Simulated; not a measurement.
# FH5OSSi2: comparison of dispersion corrections

The task is a comparison of dispersion corrections, for FH5OSSi2.

All numbers are computed with an electronic-structure code, driven from Python. The levels of theory stand in the script.

## 1. The structure

Bond lengths: O1–Si2 1.615 Å, Si2–F3 1.588 Å, Si2–S4 2.083 Å, S4–Si5 2.094 Å, O1–H6 1.000 Å, Si2–H7 1.508 Å, Si5–H8 1.463 Å, Si5–H9 1.478 Å, Si5–H10 1.493 Å. Angles: O1–Si2–F3 105.9°, O1–Si2–S4 109.1°, O1–Si2–H7 110.1°, F3–Si2–S4 108.7°, F3–Si2–H7 112.0°, S4–Si2–H7 110.9°, Si2–O1–H6 114.8°, Si2–S4–Si5 95.8°, S4–Si5–H8 110.3°, S4–Si5–H9 109.1°, S4–Si5–H10 106.8°, H8–Si5–H9 112.3°, H8–Si5–H10 108.7°, H9–Si5–H10 109.5°.

No structure file is read: the coordinates are typed or built in the script.

## 2. The code

Contents of fh5ossi2_disp.py:

```python
"""Dispersion corrections for FH5OSSi2."""

import logging
import sys

import dft
from ase import Atoms

logging.basicConfig(stream=sys.stdout, format="%(levelname)s:%(name)s:%(message)s")
log = logging.getLogger("run")
log.setLevel(logging.INFO)

atoms = Atoms(["O", "Si", "F", "S", "Si", "H", "H", "H", "H", "H"], positions=[
    (-0.9799, 0.9743, 2.3405),
    (-0.0745, 0.306, 1.1825),
    (0.0429, -1.2334, 1.5558),
    (-1.0642, 0.4781, -0.6419),
    (0.4331, -0.4372, -1.7841),
    (-1.9513, 0.7411, 2.3),
    (1.2747, 0.9781, 1.1274),
    (0.077, -0.4112, -3.2031),
    (0.6486, -1.8123, -1.2857),
    (1.6766, 0.3653, -1.5885),
])
fh5ossi2 = dft.Crystal.molecule_from_ase(atoms)

job = fh5ossi2.calculation().basis(gaussian="def2-SVP")
for name in ["blyp", "r2scan"]:
    for correction in ("d3bj", "d4"):
        data = job.functional(name, dispersion=correction).run(threads=1, pin="off").report
        log.info(f"{name:8s} {correction:5s} total {data['free_energy_ev']:.5f} eV, of which dispersion {1000 * data['dispersion']['energy']['ev']:.2f} meV")
```

## 3. The run

Launch:

```bash
python fh5ossi2_disp.py
```

The program printed:

```text
INFO:run:blyp     d3bj  total -31426.90848 eV, of which dispersion -603.00 meV
INFO:run:blyp     d4    total -31426.90316 eV, of which dispersion -597.68 meV
DeckWarning: the engine holds no damping parameters fitted to this dispersion correction and functional, so the run takes those fitted to r2scan beside the three-body term, which d3bj leaves out (hamiltonian.dispersion, under Limitations)
INFO:run:r2scan   d3bj  total -31423.61662 eV, of which dispersion -74.34 meV
INFO:run:r2scan   d4    total -31423.60636 eV, of which dispersion -64.08 meV
```

(Warnings from the package without file and line.)

Wall time 24 s (1 thread of Arm Neoverse V2, shared host); peak memory 0.24 GiB.

## 4. The engine's runs

From the records of these 4 runs:

```
run  functional  dispersion  energy (eV)  SCF cycles  CPU time (s)
  1        blyp        d3bj  -31426.9085          18           3.4
  2        blyp          d4  -31426.9032          18           3.4
  3      r2scan        d3bj  -31423.6166          17           8.2
  4      r2scan          d4  -31423.6064          17           8.2
```

Totals under unlike functionals or potentials can't be compared directly.

## 5. What came out

| quantity | value |
| --- | --- |
| dispersion energy | -603 to -64.08 meV |
| runs compared | 4 |

The dispersion term depends on the functional it is damped for, so it isn't a property of the molecule alone. All 4 runs converged (17 to 18 cycles). The geometry is a force-field or estimated start, not a minimum of this method, and the basis set is short of its limit. D4 holds the three-body term, and d3bj doesn't. A dispersion term here runs with damping parameters fitted for another variant or functional.
